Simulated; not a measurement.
# Ta2Bi2O: a trial structure relaxed

Where does this trial cell of Ta2Bi2O go when cell and atoms are let free?

Method: DFT PBE, scalar-relativistic, plane waves, PAW.

**1. The starting structure**

Symmetry: P6mm, No. 183, hexagonal system. The conventional cell has a = 4.231 Å, b = 4.231 Å, c = 7.700 Å, α = 90.00°, β = 90.00°, γ = 120.00°. Ta (site symmetry 6mm) has 1 Ta at 2.18 Å and 1 O at 2.77 Å as nearest neighbours. Ta (site symmetry 6mm) has 1 Ta at 2.18 Å and 1 O at 2.75 Å as nearest neighbours. Bi (site symmetry 3m) is surrounded by 3 Bi at 2.44 Å and 3 O at 2.50 Å. Around O (site symmetry 6mm) lie 6 Bi at 2.50 Å and 2 Ta at 2.75 to 2.77 Å.

As a file:

```
CELL_PARAMETERS angstrom
4.23115 0.00000 0.00000
-2.11558 3.66428 0.00000
0.00000 0.00000 7.69996
ATOMIC_POSITIONS crystal
Ta 0.00000 0.00000 0.35957
Ta 0.00000 0.00000 0.07627
Bi 0.33333 0.66667 0.78774
Bi 0.66667 0.33333 0.78774
O 0.00000 0.00000 0.71873
```

A structure generator made this guess: random cell by space group and Wyckoff sites (P6mm, No. 183). Its size is a rough estimate.

**2. Probe: one point on a coarse mesh**

input.yaml

```yaml
crystal:
  lattice:
    - [4.2311517, 0.0, 0.0]
    - [-2.11557585, 3.66428486, 0.0]
    - [0.0, 0.0, 7.69995603]
  atoms:
    - { symbol: Ta, position: [0.0, 0.0, 0.35957223] }
    - { symbol: Ta, position: [0.0, 0.0, 0.07626603] }
    - { symbol: Bi, position: [0.33333333, 0.66666667, 0.7877436] }
    - { symbol: Bi, position: [0.66666667, 0.33333333, 0.7877436] }
    - { symbol: O, position: [0.0, 0.0, 0.71872547] }
basis:
  ecutwfc: 420
kpoints:
  mp_grid: { grid: [6, 6, 2] }
hamiltonian:
  xc: pbe
scf:
  occupations: { method: gaussian, width: 0.1 }
  lower_state_search: "off"
output:
  forces: true
  stress: true
  eigenvalues: true
```

Started as:

```
> dft run input.yaml --threads 1 --pin off --max-ram 2560MiB --backend cpu --events-out ev --progress --plain --runs-dir out
```

The program printed, cut to the lines that bear on the results:

```text
Warning: RAYON_NUM_THREADS=1 ignored (pool sized by the plan → 1); use --threads N
[...]
Pseudopotentials: kind: paw
Pseudopotential: Ta, paw, valence charge 13, recommended cutoff 420 eV (normal), Ta.paw
Pseudopotential: Bi, paw, valence charge 15, recommended cutoff 420 eV (normal), Bi.paw
Pseudopotential: O, paw, valence charge 6, recommended cutoff 420 eV (normal), O.paw
Functional definition: PBE
[...]
Crystal: 5 atoms, lattice volume = 119.381 Å³
Basis set: ecut = 420 eV, 2335 PW (Γ), exchange–correlation on 60×60×108 points (8 copies of the dense FFT grid, shifted against one another)
Bands: 38, of which v1, the nominal top of the filled ones, is band 31 counted from 1 (30 counted from 0)
Symmetry: 12 space group operations
[...]
SCF converged after 9 iterations
Free energy (F): -45208.538291 eV
[...]
E sigma→0 (E₀):  -45208.516098 eV
Entropy (-TS):   -0.044386 eV (-8.877 meV/atom)
Fermi energy:    12.117153 eV
[...]
--- Forces (eV/Å), atoms counted from 1 ---
  atom   1  Ta     0.00000000    -0.00000000     4.28654232
  atom   2  Ta     0.00000000     0.00000000    -3.72365519
  atom   3  Bi     0.00000000     0.00000000     0.22268587
  atom   4  Bi     0.00000000    -0.00000000     0.22268587
  atom   5  O     -0.00000000     0.00000000    -1.00842235
[...]
--- Stress (GPa, compression-positive) ---
       44.750033      -0.000000      -0.000000
        0.000000      44.750033       0.000000
        0.000000      -0.000000       3.902057
  P = ⅓ Tr σ = 31.1340 GPa (311.340 kbar)
--- Band table (eV; the first three rows and the last of 14) ---
[...]
```

Run time: 9.2 s. Hardware: 1 thread of AMD EPYC (Zen 3), shared host; peak memory 0.38 GiB.

The probe gives pressure 31.1 GPa, largest force 4.29 eV/Å, gap on this mesh none (metal). A guess like this is first relaxed loosely on the coarse mesh.

**3. Spin check on a coarse mesh**

Changes to input.yaml since step 2:

```diff
@@ -6,4 +6,4 @@
   atoms:
-    - { symbol: Ta, position: [0.0, 0.0, 0.35957223] }
-    - { symbol: Ta, position: [0.0, 0.0, 0.07626603] }
+    - { symbol: Ta, position: [0.0, 0.0, 0.35957223], spin: 1.0 }
+    - { symbol: Ta, position: [0.0, 0.0, 0.07626603], spin: 1.0 }
     - { symbol: Bi, position: [0.33333333, 0.66666667, 0.7877436] }
@@ -24 +24,4 @@
   eigenvalues: true
+  populations: true
+magnetization:
+  spin_polarized: true
```

Started as:

```
> dft run input.yaml --threads 1 --pin off --max-ram 2560MiB --backend cpu --events-out ev --progress --plain --runs-dir out
```

The program printed, cut to the lines that bear on the results:

```text
[...]
SCF converged after 22 iterations
Magnetization: 0.6490 μB (31.3245 up, 30.6755 down)
Absolute magnetization: 0.6598 μB (∫|ρ↑−ρ↓|, with the PAW one-centre terms)
Spin contamination: 0.0093 ħ² per cell (⟨S²⟩ above its minimum at these occupations)
[...]
        0.000000      44.478490       0.000000
       -0.000000       0.000000       5.514515
  P = ⅓ Tr σ = 31.4905 GPa (314.905 kbar)
--- Band table (eV; the first three rows and the last of 28) ---
[...]
--- Löwdin populations: 5 sites ---
  site symbol       q [e]    m [muB]
     0     Ta     12.8178     0.4046
     1     Ta     12.7811     0.1184
     2     Bi     14.5339     0.0184
     3     Bi     14.5339     0.0184
     4      O      6.8952     0.0796
  spilling = 0.007065 (of n_electrons = 62.000000)
```

Run time: 45 s. Hardware: 1 thread of AMD EPYC (Zen 3), shared host; peak memory 0.43 GiB.

Site by site:

```tsv
atom	moment in the atom's sphere (μB)	Löwdin electrons
Ta1	0.17	12.82
Ta2	0.07	12.78
Bi3	0.01	14.53
Bi4	0.01	14.53
O5	0.07	6.90
```

The Löwdin counts miss 0.44 of the 62 electrons, which the atomic orbitals do not span, so they are no charges.

The same cell is solved with trial moments on Ta. The largest site moment that stays is 0.17 μB and the cell's total 0.65 μB. The workflow keeps spin only above 0.25 μB on a site, so the next run goes without spin, although a moment survived, so a magnetic state may lie a little lower.

[end of part 1 of 4]
